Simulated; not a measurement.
What does this script print? It uses the DFT code, driven from Python.

`c2h2albro_energy.py`:
```python
"""Single point of C2H2AlBrO in a Gaussian basis."""

from dataclasses import dataclass
from pathlib import Path
import warnings

import dft as az


@dataclass(frozen=True)
class RunConfig:
    basis_set: str = "6-31G*"
    level: str = "ccsd"


cfg = RunConfig()

warnings.simplefilter("ignore", az.DeckWarning)

geometry_ang = [
    ("Al", (-0.8246, 1.2226, 0.3003)),
    ("C", (0.5313, -0.0695, -0.0133)),
    ("C", (0.8644, -1.3366, -0.3226)),
    ("Br", (0.485, -3.1196, -0.7395)),
    ("O", (1.8688, -0.4013, -0.0945)),
    ("H", (-0.4819, 2.7895, 0.6459)),
    ("H", (-2.3819, 0.8469, 0.1779)),
]
c2h2albro = az.Crystal.molecule()
for symbol, xyz in geometry_ang:
    c2h2albro = c2h2albro.atom(symbol, xyz)

model = c2h2albro.calculation().basis(gaussian=cfg.basis_set).correlation(cfg.level).orbitals()
result = model.run(threads=1, pin="off", runs_dir="c2h2albro_runs")
summary = result.report

for key in ("converged", "free_energy_ev", "reference_energy_ev", "n_frozen", "n_occupied", "n_virtual"):
    print(f"{key:22s} {summary[key]}")

print("correlation energy", round(summary["free_energy_ev"] - summary["reference_energy_ev"], 5), "eV")
cluster = summary["correlation"].get("coupled_cluster")
if cluster:
    print("cycles", cluster["cycles"], " T1 diagnostic", round(cluster["t1_diagnostic"], 4), " largest double", round(cluster["largest_double"], 4))

field = summary["mean_field"]
print("<S^2> =", round(abs(field["state"]["spin_squared"]), 4), " relativity:", field["relativity"])
print("passes:", field["passes"])
if "symmetry" in field:
    print("occupied orbitals by irrep:", field["symmetry"]["occupied"])

lines = Path(summary["orbitals_path"]).read_text().splitlines()
field_of = lambda key: [line.split("=")[1].strip() for line in lines if line.startswith(key)]
orbitals = [(27.211386 * float(e), s, float(n)) for e, s, n in zip(field_of("Ene="), field_of("Spin="), field_of("Occup="))]
homo = max(e for e, _, n in orbitals if n > 0.5)
lumo = min(e for e, _, n in orbitals if n < 0.5)
print(f"HOMO {homo:.3f} eV, LUMO {lumo:.3f} eV, gap {lumo - homo:.3f} eV")
```

Running `python c2h2albro_energy.py` prints:
```text
converged              True
free_energy_ev         -80718.21977739832
reference_energy_ev    -80697.37161170808
n_frozen               17
n_occupied             [18, 18]
n_virtual              [68, 68]
correlation energy -20.84817 eV
cycles 11  T1 diagnostic 0.0136  largest double 0.0719
<S^2> = 0.0  relativity: none
passes: {'evaluations': 63, 'products': 65}
occupied orbitals by irrep: [{'A': 35}, {'A': 35}]
HOMO -8.198 eV, LUMO 0.672 eV, gap 8.870 eV
```

Reading the output:
- Total energies depend on the basis set; only differences at equal settings carry meaning.
- The geometry is a force-field or estimated start, not a minimum of this method, and the basis set is short of its limit.
- Levels such as HOMO and LUMO are orbital energies: in Hartree-Fock the gap is too wide and the LUMO hangs on the basis.
- Inner cores stay frozen; a filled d shell under the valence of the heavier atoms is correlated with it.
- S² is that of the Hartree-Fock reference.
- Wall time of the script: 14 s on 1 thread of Arm Neoverse V1, with other jobs on the host, peak memory 0.47 GiB.

(Lines on the test bed's own set-up are left out of the output.)
